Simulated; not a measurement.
**NbC4: what a guessed cell relaxes into**

Aim: relax a trial structure of NbC4 and see where it ends.

Computed with an electronic-structure code (DFT PBE, scalar-relativistic, plane waves, PAW, unless a step's input says otherwise).

### 1 The system as given

The structure is cubic, space group Im-3m (No. 229). The conventional cell has a = 5.369 Å, b = 5.369 Å, c = 5.369 Å, α = 90.00°, β = 90.00°, γ = 90.00°. Nb (site symmetry m-3m) has 8 C at 2.33 Å in its first shell of neighbours. C (site symmetry -3m) is surrounded by 2 Nb at 2.33 Å.

Structure file:

```
Nb C
1.0
    -2.68475    2.68475    2.68475
     2.68475   -2.68475    2.68475
     2.68475    2.68475   -2.68475
Nb C
1 4
Direct
  0.00000 0.00000 0.00000
  0.50000 0.50000 0.50000
  0.00000 0.00000 0.50000
  0.00000 0.50000 0.00000
  0.50000 0.00000 0.00000
```

A structure generator made this guess: random cell by space group and Wyckoff sites (Im-3m, No. 229). Its size is a rough estimate.

### 2 The guess as it stands, on a coarse mesh

input.yaml

```yaml
crystal:
  lattice:
    - [-2.68474679, 2.68474679, 2.68474679]
    - [2.68474679, -2.68474679, 2.68474679]
    - [2.68474679, 2.68474679, -2.68474679]
  atoms:
    - { symbol: Nb, position: [0.0, 0.0, 0.0] }
    - { symbol: C, position: [0.5, 0.5, 0.5] }
    - { symbol: C, position: [0.0, 0.0, 0.5] }
    - { symbol: C, position: [0.0, 0.5, 0.0] }
    - { symbol: C, position: [0.5, 0.0, 0.0] }
basis:
  ecutwfc: 420
kpoints:
  mp_grid: { grid: [4, 4, 4] }
hamiltonian:
  xc: pbe
scf:
  occupations: { method: gaussian, width: 0.1 }
  lower_state_search: "off"
output:
  forces: true
  stress: true
  eigenvalues: true
```

The run is started by

```bash
$ dft run input.yaml --threads 1 --pin off --max-ram 2560MiB --backend cpu --events-out ev --progress --plain --runs-dir out
```

Log, cut to the lines that bear on the results:

```text
[...]
SCF converged after 7 iterations
Free energy (F): -5541.377544 eV
[...]
E sigma→0 (E₀):  -5541.369125 eV
Entropy (-TS):   -0.016837 eV (-3.367 meV/atom)
Fermi energy:    5.601471 eV
[...]
--- Forces (eV/Å), atoms counted from 1 ---
  atom   1  Nb    -0.00000000     0.00000000     0.00000000
  atom   2  C      0.00000000    -0.00000000     0.00000000
  atom   3  C      0.00000000    -0.00000000    -0.00000000
  atom   4  C      0.00000000    -0.00000000    -0.00000000
  atom   5  C      0.00000000    -0.00000000    -0.00000000
[...]
--- Stress (GPa, compression-positive) ---
      -25.827569       0.000000      -0.000000
        0.000000     -25.827569      -0.000000
        0.000000      -0.000000     -25.827569
  P = ⅓ Tr σ = -25.8276 GPa (-258.276 kbar)
--- Band table (eV; the first three rows and the last of 8) ---
  k-point 0: bands = ["-49.5922", "-25.6195", "-25.6195", "-25.6195", "-6.0121", "-2.7603", "-2.7603", "-2.7603", "3.5938", "3.5938", "3.5938", "3.8192", "3.8192", "3.8192", "6.1674", "6.1674", "7.8753", "7.8753", "7.8753", "8.0706"]
[...]
```

It took 2.4 s on 1 thread of Arm Neoverse N1, shared host; peak memory 0.29 GiB.

From the probe: pressure -25.8 GPa, largest force 0.00 eV/Å, gap on this mesh none (metal). A guess like this is first relaxed loosely on the coarse mesh.

### 3 Rough relaxation on the coarse mesh

input.yaml, as its differences from that of step 2:

```diff
@@ -24 +24,6 @@
   eigenvalues: true
+relax:
+  adjacent_minimum: "off"
+  f_tol: 0.04
+  max_steps: 70
+  cell: { stress_tol: 0.4 }
```

The run is started by

```bash
$ dft run input.yaml --threads 1 --pin off --max-ram 2560MiB --backend cpu --events-out ev --progress --plain --runs-dir out
```

Log:

```text
Warning: RAYON_NUM_THREADS=1 ignored (pool sized by the plan → 1); use --threads N
Engine: dft, aarch64-unknown-linux-gnu
Pseudopotentials: kind: paw
Pseudopotential: Nb, paw, valence charge 13, recommended cutoff 420 eV (normal), Nb.paw
Pseudopotential: C, paw, valence charge 4, recommended cutoff 420 eV (normal), C.paw
Functional definition: PBE
  parameter kappa = 0.804
  parameter beta = 0.06672455060314922
  exchange = pbe_x(kappa = kappa, mu = beta*pi^2/3)
  correlation = pbe_c(beta = beta)
Crystal: 5 atoms, lattice volume = 77.405 Å³
Basis set: ecut = 420 eV, 1505 PW (Γ), exchange–correlation on 64×64×64 points (8 copies of the dense FFT grid, shifted against one another)
Bands: 20, of which v1, the nominal top of the filled ones, is band 15 counted from 1 (14 counted from 0)
Symmetry: 48 space group operations
Space group: Im-3m (ITA 229), of the structure as read, at distance tolerance 4.3e-5 Å
k-points: 8 of 64
Non-local potential: Nb, projectors of the file, l = 0: 3, l = 1: 2, l = 2: 2, l = 3: 1
Non-local potential: C, projectors of the file, l = 0: 2, l = 1: 2, l = 2: 1
PAW form: soft (Blöchl's): semilocal exchange-correlation on the pseudo side does not see the compensation charge
PAW one-centre angular grid: Nb, 590 points (default); XC on 64 Gauss nodes
PAW one-centre angular grid: C, 110 points (default); XC on 64 Gauss nodes
Initial density: superposition of atomic densities (neutral atoms: chi_scale 0, normalization atom), corrected by the library's trained network
Initial wavefunctions: pseudopotential atomic-orbital guess
Functional: x = pbe(κ = 0.804, μ = 0.2195149727645171), c = pbe(β = 0.06672455060314922)
SCF iter   1: F=—  HF=-5541.391170 eV  |F-HF|=—  |Δ(HF+E_count)|=         —  Δρ=9.58e-3  dr2=1.07e-1  ethr=1.77e-3  ⟨swp⟩=4.5  Hψ=734  notcnv=0
preconditioner: auto → none  [insulator: Δε(μ)=0.135 eV  Ē_g=6.391 eV  σ=0.100 eV  W_gap=0.61  n_scr=12 (ndim 8)  ℏωp=19.3 eV  f_vac=0.000  D(μ)=3.47/eV (n_scr^D=18)  ε∞_Penn≈10.2]
SCF iter   2: F=—  HF=-5541.378817 eV  |F-HF|=—  |Δ(HF+E_count)|=   1.24e-2  Δρ=3.82e-3  dr2=1.80e-2  ethr=3.68e-4  ⟨swp⟩=2.6  Hψ=326  notcnv=0  defer=3
SCF iter   3: F=—  HF=-5541.376659 eV  |F-HF|=—  |Δ(HF+E_count)|=   2.16e-3  Δρ=1.73e-3  dr2=8.72e-4  ethr=6.21e-5  ⟨swp⟩=2.0  Hψ=194  notcnv=0  defer=3
SCF iter   4: F=—  HF=-5541.377535 eV  |F-HF|=—  |Δ(HF+E_count)|=   8.77e-4  Δρ=1.91e-4  dr2=3.53e-5  ethr=3.01e-6  ⟨swp⟩=2.1  Hψ=238  notcnv=0  defer=3
SCF iter   5: F=—  HF=-5541.377543 eV  |F-HF|=—  |Δ(HF+E_count)|=   7.56e-6  Δρ=3.62e-5  dr2=8.45e-7  ethr=1.22e-7  ⟨swp⟩=2.0  Hψ=207  notcnv=0  defer=3
SCF iter   6: F=—  HF=-5541.377544 eV  |F-HF|=—  |Δ(HF+E_count)|=   5.68e-7  Δρ=1.27e-5  dr2=1.93e-7  ethr=3.45e-10  ⟨swp⟩=7.0  Hψ=717  notcnv=0
SCF iter   7: F=-5541.377544 eV  HF=-5541.377544 eV  |F-HF|=1.38e-8  |Δ(HF+E_count)|=   3.76e-8  Δρ=3.59e-6  dr2=1.58e-8  ethr=3.45e-10  ⟨swp⟩=3.5  Hψ=428  notcnv=0
SCF 1 converged in 7 iterations: F = -5541.377544 eV  dr2 = 1.58e-8
relax step   1: F+E_penalty+E_count = -5541.37754352 eV  Δ(F+E_penalty+E_count) = +0.000e0 eV  max|allowed force component| = 4.891e-30 eV/Å  Δτ_max = 0.0000 Å  P = -25.828 GPa  Ω = 77.405 Å³  (7 SCF iters, dr2 threshold 1.00e-7 eV, accepted)
Crystal: 5 atoms, lattice volume = 66.628 Å³
Basis set: ecut = 420 eV, 1289 PW (Γ), exchange–correlation on 64×64×64 points (8 copies of the dense FFT grid, shifted against one another)
Initial density: handed on by an earlier stage of this run
Initial wavefunctions: those handed on with the density
iter 1 solved again at ethr=2.64e-4 eV; its pass at ethr=3.10e-3 eV (dr2=7.66e-2 eV) is discarded
SCF iter   1: F=—  HF=-5542.832012 eV  |F-HF|=—  |Δ(HF+E_count)|=         —  Δρ=1.07e-2  dr2=7.65e-2  ethr=2.64e-4  ⟨swp⟩=1.0  Hψ=981  notcnv=0
preconditioner: auto → none  [insulator: Δε(μ)=0.107 eV  Ē_g=6.970 eV  σ=0.100 eV  W_gap=0.54  n_scr=12 (ndim 8)  ℏωp=20.8 eV  f_vac=0.000  D(μ)=2.91/eV (n_scr^D=18)  ε∞_Penn≈9.9]
SCF iter   2: F=—  HF=-5542.811523 eV  |F-HF|=—  |Δ(HF+E_count)|=   2.05e-2  Δρ=3.56e-3  dr2=6.74e-3  ethr=2.64e-4  ⟨swp⟩=2.6  Hψ=270  notcnv=0
SCF iter   3: F=—  HF=-5542.811509 eV  |F-HF|=—  |Δ(HF+E_count)|=   1.38e-5  Δρ=1.16e-3  dr2=7.01e-4  ethr=2.33e-5  ⟨swp⟩=2.0  Hψ=240  notcnv=0
SCF iter   4: F=—  HF=-5542.811586 eV  |F-HF|=—  |Δ(HF+E_count)|=   7.68e-5  Δρ=4.30e-4  dr2=6.64e-5  ethr=2.42e-6  ⟨swp⟩=2.2  Hψ=227  notcnv=0
SCF iter   5: F=—  HF=-5542.811637 eV  |F-HF|=—  |Δ(HF+E_count)|=   5.04e-5  Δρ=5.00e-5  dr2=7.56e-7  ethr=2.29e-7  ⟨swp⟩=2.2  Hψ=226  notcnv=0
SCF iter   6: F=-5542.811638 eV  HF=-5542.811638 eV  |F-HF|=1.09e-8  |Δ(HF+E_count)|=   1.10e-6  Δρ=5.16e-6  dr2=7.10e-9  ethr=1.72e-9  ⟨swp⟩=5.0  Hψ=689  notcnv=0
SCF 2 converged in 6 iterations: F = -5542.811638 eV  dr2 = 7.10e-9
relax step   2: F+E_penalty+E_count = -5542.81163770 eV  Δ(F+E_penalty+E_count) = -1.434e0 eV  max|allowed force component| = 5.561e-30 eV/Å  Δτ_max = 0.0000 Å  P = -14.591 GPa  Ω = 66.628 Å³  energy of the carried Pulay correction = +1.634e-2 eV  (6 SCF iters, dr2 threshold 5.00e-7 eV, accepted)
Crystal: 5 atoms, lattice volume = 57.130 Å³
Basis set: ecut = 420 eV, 1061 PW (Γ), exchange–correlation on 64×64×64 points (8 copies of the dense FFT grid, shifted against one another)
iter 1 solved again at ethr=3.73e-4 eV; its pass at ethr=3.10e-3 eV (dr2=1.08e-1 eV) is discarded
SCF iter   1: F=—  HF=-5543.138042 eV  |F-HF|=—  |Δ(HF+E_count)|=         —  Δρ=1.29e-2  dr2=1.08e-1  ethr=3.73e-4  ⟨swp⟩=1.0  Hψ=977  notcnv=0
preconditioner: auto → none  [insulator: Δε(μ)=0.345 eV  Ē_g=7.606 eV  σ=0.100 eV  W_gap=0.61  n_scr=12 (ndim 8)  ℏωp=22.5 eV  f_vac=0.000  D(μ)=3.87/eV (n_scr^D=42)  ε∞_Penn≈9.8]
SCF iter   2: F=—  HF=-5543.108210 eV  |F-HF|=—  |Δ(HF+E_count)|=   2.98e-2  Δρ=4.30e-3  dr2=9.33e-3  ethr=3.73e-4  ⟨swp⟩=2.6  Hψ=296  notcnv=0
SCF iter   3: F=—  HF=-5543.107707 eV  |F-HF|=—  |Δ(HF+E_count)|=   5.02e-4  Δρ=1.40e-3  dr2=9.09e-4  ethr=3.22e-5  ⟨swp⟩=2.0  Hψ=242  notcnv=0
SCF iter   4: F=—  HF=-5543.107827 eV  |F-HF|=—  |Δ(HF+E_count)|=   1.19e-4  Δρ=5.06e-4  dr2=6.05e-5  ethr=3.13e-6  ⟨swp⟩=2.2  Hψ=228  notcnv=0
SCF iter   5: F=—  HF=-5543.107883 eV  |F-HF|=—  |Δ(HF+E_count)|=   5.69e-5  Δρ=2.14e-5  dr2=1.45e-7  ethr=2.09e-7  ⟨swp⟩=2.2  Hψ=238  notcnv=0
SCF iter   6: F=-5543.107884 eV  HF=-5543.107884 eV  |F-HF|=3.30e-9  |Δ(HF+E_count)|=   3.94e-7  Δρ=3.43e-6  dr2=2.11e-9  ethr=5.00e-10  ⟨swp⟩=2.0  Hψ=580  notcnv=0
SCF 3 converged in 6 iterations: F = -5543.107884 eV  dr2 = 2.11e-9
relax step   3: F+E_penalty+E_count = -5543.10788376 eV  Δ(F+E_penalty+E_count) = -2.962e-1 eV  max|allowed force component| = 6.285e-30 eV/Å  Δτ_max = 0.0000 Å  P = +8.190 GPa  Ω = 57.130 Å³  energy of the carried Pulay correction = +3.291e-2 eV  (6 SCF iters, dr2 threshold 5.00e-7 eV, accepted)
Crystal: 5 atoms, lattice volume = 60.216 Å³
Basis set: ecut = 420 eV, 1205 PW (Γ), exchange–correlation on 64×64×64 points (8 copies of the dense FFT grid, shifted against one another)
iter 1 solved again at ethr=5.73e-5 eV; its pass at ethr=3.10e-3 eV (dr2=1.66e-2 eV) is discarded
SCF iter   1: F=—  HF=-5543.170226 eV  |F-HF|=—  |Δ(HF+E_count)|=         —  Δρ=4.65e-3  dr2=1.62e-2  ethr=5.73e-5  ⟨swp⟩=1.0  Hψ=947  notcnv=0
preconditioner: auto → none  [insulator: Δε(μ)=0.263 eV  Ē_g=7.390 eV  σ=0.100 eV  W_gap=0.51  n_scr=12 (ndim 8)  ℏωp=21.9 eV  f_vac=0.000  D(μ)=3.50/eV (n_scr^D=42)  ε∞_Penn≈9.8]
SCF iter   2: F=—  HF=-5543.166009 eV  |F-HF|=—  |Δ(HF+E_count)|=   4.22e-3  Δρ=1.60e-3  dr2=1.47e-3  ethr=5.58e-5  ⟨swp⟩=2.6  Hψ=270  notcnv=0
SCF iter   3: F=—  HF=-5543.165963 eV  |F-HF|=—  |Δ(HF+E_count)|=   4.56e-5  Δρ=5.30e-4  dr2=1.56e-4  ethr=5.06e-6  ⟨swp⟩=2.0  Hψ=243  notcnv=0
SCF iter   4: F=—  HF=-5543.165984 eV  |F-HF|=—  |Δ(HF+E_count)|=   2.09e-5  Δρ=1.91e-4  dr2=1.01e-5  ethr=5.38e-7  ⟨swp⟩=2.2  Hψ=228  notcnv=0
iter 5 did not close the SCF: its close was put off for the readings that it lacked (scf_convergence_deferred on its scf_iter line)
SCF iter   5: F=-5543.165994 eV  HF=-5543.165994 eV  |F-HF|=5.05e-8  |Δ(HF+E_count)|=   9.90e-6  Δρ=8.74e-6  dr2=2.67e-8  ethr=3.47e-8  ⟨swp⟩=2.1  Hψ=243  notcnv=0
SCF iter   6: F=-5543.165994 eV  HF=-5543.165994 eV  |F-HF|=4.64e-10  |Δ(HF+E_count)|=   7.04e-8  Δρ=1.14e-6  dr2=4.51e-10  ethr=9.22e-11  ⟨swp⟩=1.4  Hψ=480  notcnv=0
SCF 4 converged in 6 iterations: F = -5543.165994 eV  dr2 = 4.51e-10
relax step   4: F+E_penalty+E_count = -5543.16599406 eV  Δ(F+E_penalty+E_count) = -5.811e-2 eV  max|allowed force component| = 5.667e-30 eV/Å  Δτ_max = 0.0000 Å  P = -1.236 GPa  Ω = 60.216 Å³  energy of the carried Pulay correction = +2.728e-2 eV  (6 SCF iters, dr2 threshold 5.00e-7 eV, accepted)
Crystal: 5 atoms, lattice volume = 59.767 Å³
Basis set: ecut = 420 eV, 1157 PW (Γ), exchange–correlation on 64×64×64 points (8 copies of the dense FFT grid, shifted against one another)
iter 1 solved again at ethr=1.28e-6 eV; its pass at ethr=3.10e-3 eV (dr2=3.70e-4 eV) is discarded
SCF iter   1: F=—  HF=-5543.168616 eV  |F-HF|=—  |Δ(HF+E_count)|=         —  Δρ=6.75e-4  dr2=3.30e-4  ethr=1.28e-6  ⟨swp⟩=2.1  Hψ=954  notcnv=0
preconditioner: auto → none  [insulator: Δε(μ)=0.256 eV  Ē_g=7.417 eV  σ=0.100 eV  W_gap=0.52  n_scr=12 (ndim 8)  ℏωp=22.0 eV  f_vac=0.000  D(μ)=3.51/eV (n_scr^D=42)  ε∞_Penn≈9.8]
SCF iter   2: F=—  HF=-5543.168523 eV  |F-HF|=—  |Δ(HF+E_count)|=   9.29e-5  Δρ=2.24e-4  dr2=2.87e-5  ethr=1.14e-6  ⟨swp⟩=2.8  Hψ=271  notcnv=0
SCF iter   3: F=—  HF=-5543.168521 eV  |F-HF|=—  |Δ(HF+E_count)|=   1.70e-6  Δρ=7.26e-5  dr2=2.85e-6  ethr=9.88e-8  ⟨swp⟩=2.0  Hψ=243  notcnv=0
iter 4 did not close the SCF: its close was put off for the readings that it lacked (scf_convergence_deferred on its scf_iter line)
SCF iter   4: F=-5543.168521 eV  HF=-5543.168521 eV  |F-HF|=1.61e-7  |Δ(HF+E_count)|=   3.34e-7  Δρ=2.62e-5  dr2=1.88e-7  ethr=9.84e-9  ⟨swp⟩=2.2  Hψ=228  notcnv=0
iter 5 did not close the SCF: its close was put off for the readings that it lacked (scf_convergence_deferred on its scf_iter line)
SCF iter   5: F=-5543.168522 eV  HF=-5543.168522 eV  |F-HF|=7.39e-10  |Δ(HF+E_count)|=   1.85e-7  Δρ=1.09e-6  dr2=3.95e-10  ethr=6.49e-10  ⟨swp⟩=2.2  Hψ=244  notcnv=0
SCF iter   6: F=-5543.168522 eV  HF=-5543.168522 eV  |F-HF|=9.09e-12  |Δ(HF+E_count)|=   1.10e-9  Δρ=1.82e-7  dr2=8.54e-12  ethr=1.36e-12  ⟨swp⟩=1.0  Hψ=464  notcnv=0
SCF 5 converged in 6 iterations: F = -5543.168522 eV  dr2 = 8.54e-12
relax step   5: F+E_penalty+E_count = -5543.16852151 eV  Δ(F+E_penalty+E_count) = -2.527e-3 eV  max|allowed force component| = 2.261e-29 eV/Å  Δτ_max = 0.0000 Å  P = +0.015 GPa  Ω = 59.767 Å³  energy of the carried Pulay correction = +2.808e-2 eV  (6 SCF iters, dr2 threshold 5.00e-7 eV, accepted)
Basis set: ecut = 420 eV, 1157 PW (Γ), exchange–correlation on 60×60×60 points (8 copies of the dense FFT grid, shifted against one another)
Initial wavefunctions: pseudopotential atomic-orbital guess (no wavefunctions were taken with the density)
iter 1 solved again at ethr=7.80e-8 eV; its pass at ethr=3.10e-3 eV (dr2=2.26e-5 eV) is discarded
SCF iter   1: F=—  HF=-5543.158905 eV  |F-HF|=—  |Δ(HF+E_count)|=         —  Δρ=5.17e-4  dr2=2.25e-5  ethr=7.80e-8  ⟨swp⟩=3.2  Hψ=1141  notcnv=0
preconditioner: auto → none  [insulator: Δε(μ)=0.261 eV  Ē_g=7.419 eV  σ=0.100 eV  W_gap=0.52  n_scr=12 (ndim 8)  ℏωp=22.0 eV  f_vac=0.000  D(μ)=3.52/eV (n_scr^D=42)  ε∞_Penn≈9.8]
SCF iter   2: F=—  HF=-5543.158968 eV  |F-HF|=—  |Δ(HF+E_count)|=   6.23e-5  Δρ=2.54e-4  dr2=4.70e-6  ethr=7.76e-8  ⟨swp⟩=2.8  Hψ=284  notcnv=0
SCF iter   3: F=—  HF=-5543.158986 eV  |F-HF|=—  |Δ(HF+E_count)|=   1.81e-5  Δρ=4.79e-5  dr2=7.75e-7  ethr=1.62e-8  ⟨swp⟩=2.0  Hψ=240  notcnv=0
SCF iter   4: F=—  HF=-5543.158983 eV  |F-HF|=—  |Δ(HF+E_count)|=   3.00e-6  Δρ=9.21e-6  dr2=1.19e-8  ethr=2.67e-9  ⟨swp⟩=2.1  Hψ=242  notcnv=0
iter 5 did not close the SCF: its close was put off for the readings that it lacked (scf_convergence_deferred on its scf_iter line)
SCF iter   5: F=-5543.158983 eV  HF=-5543.158983 eV  |F-HF|=4.66e-10  |Δ(HF+E_count)|=   2.53e-8  Δρ=1.48e-6  dr2=3.22e-10  ethr=4.11e-11  ⟨swp⟩=2.0  Hψ=240  notcnv=0
SCF iter   6: F=-5543.158983 eV  HF=-5543.158983 eV  |F-HF|=9.09e-13  |Δ(HF+E_count)|=  5.12e-10  Δρ=8.21e-8  dr2=2.32e-12  ethr=1.11e-12  ⟨swp⟩=1.9  Hψ=477  notcnv=0
SCF 6 converged in 6 iterations: F = -5543.158983 eV  dr2 = 2.32e-12
relax step   6: F+E_penalty+E_count = -5543.15898290 eV  Δ(F+E_penalty+E_count) = +9.539e-3 eV  max|allowed force component| = 2.177e-29 eV/Å  Δτ_max = 0.0000 Å  P = -0.245 GPa  Ω = 59.767 Å³  stress off target by 2.45e-1 GPa  SCF on the basis re-selected at this cell (its energy is not comparable with the rows above)  (6 SCF iters)
basis re-selected at this cell: Δ(F+E_penalty+E_count) = +9.539e-3 eV, ΔP = -0.259 GPa vs the last step (what re-selecting the basis moved, of the pressure what is left beyond the Pulay correction that the steps carried, after the strain that the cell walked since its last selection, with what the two solves' SCF thresholds leave and, on support functions, any second-order correction that the steps lacked; it is no measure of the basis error at this ecutwfc). The dense FFT grid was sized anew with the basis: this SCF ran on 30×30×30 points, the steps before it on 32×32×32, so part of this shift can come from that change (see relax.cell in the input reference). This SCF's stress stands 2.45e-1 GPa from its target on what of the cell is left free (relax.cell.stress_tol is 4.00e-1 GPa) and its largest allowed force component is 2.18e-29 eV/Å (relax.f_tol is 4.00e-2 eV/Å): within both
SCF converged after 6 iterations
Free energy (F): -5543.158983 eV
Harris-Foulkes:  -5543.158983 eV  (|F-HF|=9.09e-13)
Internal energy: -5543.141359 eV  (E = F + TS)
E sigma→0 (E₀):  -5543.150171 eV
Entropy (-TS):   -0.017624 eV (-3.525 meV/atom)
Fermi energy:    8.548095 eV
--- Per-component energies (eV) ---
  E_band       = -152.950511
  E_kinetic    = 713.519904
  E_local      = -1448.490121  (includes V_loc(G=0)·N_el)
  E_nonlocal   = 228.748641
  E_hartree    = 459.178011
  E_xc         = -359.003220
  E_vxc        = -439.282936  (∫ρ·V_xc dr)
  E_paw        = -3463.562438  (= ΣΔE_a)
  E_vpaw       = -125.801996  (= ΣTr[D̂ρ^β])
  E_aug_tail   = 0.000016  (compensation charges beyond the density's cutoff)
  E_ewald      = -1673.532151
  E_smearing   = -0.017624  (= −TS)
  E_closure    = -0.000000  (closes the sum)
  Σ components = -5543.158983   (vs F -5543.158983, Δ=0.00e0)
--- Forces (eV/Å), atoms counted from 1 ---
  atom   1  Nb    -0.00000000     0.00000000     0.00000000
  atom   2  C      0.00000000    -0.00000000     0.00000000
  atom   3  C      0.00000000     0.00000000     0.00000000
  atom   4  C      0.00000000    -0.00000000     0.00000000
  atom   5  C      0.00000000    -0.00000000    -0.00000000
  max |Σ_I F_I| component: 8.94e-30 eV/Å
--- Stress (GPa, compression-positive) ---
       -0.244744       0.000000      -0.000000
       -0.000000      -0.244744      -0.000000
       -0.000000      -0.000000      -0.244744
  P = ⅓ Tr σ = -0.2447 GPa (-2.447 kbar)
--- Band table (eV; the first three rows and the last of 8) ---
  k-point 0: bands = ["-45.6963", "-21.9780", "-21.9780", "-21.9780", "-4.3463", "-0.1085", "-0.1085", "-0.1085", "6.0364", "6.0364", "6.0364", "6.6221", "6.6221", "6.6221", "9.1791", "9.1791", "11.5867", "11.5867", "11.5867", "11.7482"]
  k-point 1: bands = ["-45.6961", "-21.9952", "-21.9838", "-21.9763", "-3.6871", "-0.5499", "-0.4383", "0.3863", "5.0725", "5.8282", "5.8906", "5.9240", "6.5750", "7.3096", "8.9540", "9.5127", "10.1110", "11.4651", "11.7496", "12.0427"]
  k-point 2: bands = ["-45.6958", "-22.0124", "-21.9896", "-21.9746", "-2.4926", "-1.5034", "-0.7134", "1.1000", "3.8440", "4.7329", "5.9097", "5.9641", "6.5099", "8.4608", "8.5002", "9.7897", "9.7995", "10.4662", "12.2658", "12.4214"]
  k-point 7: bands = ["-45.6955", "-22.0031", "-22.0031", "-22.0031", "-0.7169", "-0.7169", "-0.7169", "2.7655", "2.7655", "3.4771", "3.7120", "4.0942", "4.0942", "4.0942", "11.0094", "11.0094", "11.0094", "12.9652", "12.9652", "12.9652"]
--- Relaxed structure (5 steps of the walk, 5 accepted, 1 SCFs on fresh bases) ---
  F+E_penalty+E_count = -5543.15898290 eV   max|allowed force component| = 2.177e-29 eV/Å   (the final SCF, on the basis selected at the relaxed cell)
  cell:  # Å, volume = 59.7665 Å³
    - [-2.4630088392712697, 2.4630088392712697, 2.4630088392712697]
    - [2.4630088392712697, -2.4630088392712697, 2.4630088392712697]
    - [2.4630088392712697, 2.4630088392712697, -2.4630088392712697]
  atoms:
    - { symbol: Nb, position: [1.3450499910017828e-36, 5.52964996298674e-36, 9.564799935987713e-36] }
    - { symbol: C, position: [0.49999999999999994, 0.49999999999999994, 0.49999999999999994] }
    - { symbol: C, position: [0.0, 0.0, 0.49999999999999994] }
    - { symbol: C, position: [0.0, 0.49999999999999994, 0.0] }
    - { symbol: C, position: [0.49999999999999994, 0.0, 0.0] }
```

It took 10 s on 1 thread of Arm Neoverse N1, shared host; peak memory 0.31 GiB.

The steps of the relaxation:

```csv
step,energy from step 1 (eV/cell),largest force component (eV/Å),pressure (GPa),volume (Å³)
1,0.0000,0.0000,-25.83,77.41
2,-1.4341,0.0000,-14.59,66.63
3,-1.7303,0.0000,8.19,57.13
4,-1.7885,0.0000,-1.24,60.22
5,-1.7910,0.0000,0.01,59.77
6,-1.7814,0.0000,-0.24,59.77
```

Step 1 is the start. Step 6 repeats the geometry before it on a plane-wave basis chosen anew for that cell, so its energy need not be comparable with the rows above.

Lengths and angles in the start's conventional setting:

|  | before | after | change |
| --- | --- | --- | --- |
| a (Å) | 5.369 | 4.926 | -8.3 % |
| b (Å) | 5.369 | 4.926 | -8.3 % |
| c (Å) | 5.369 | 4.926 | -8.3 % |
| volume (Å³/atom) | 15.48 | 11.95 | -22.8 % |
| shortest distance (Å) | 2.325 | 2.133 | -8.3 % |
| space group (0.01 Å) | Im-3m | Im-3m | same |

The run keeps the 48 symmetry operations of the start, so it could not have lowered the symmetry.

(Continued in part 2 of 3.)
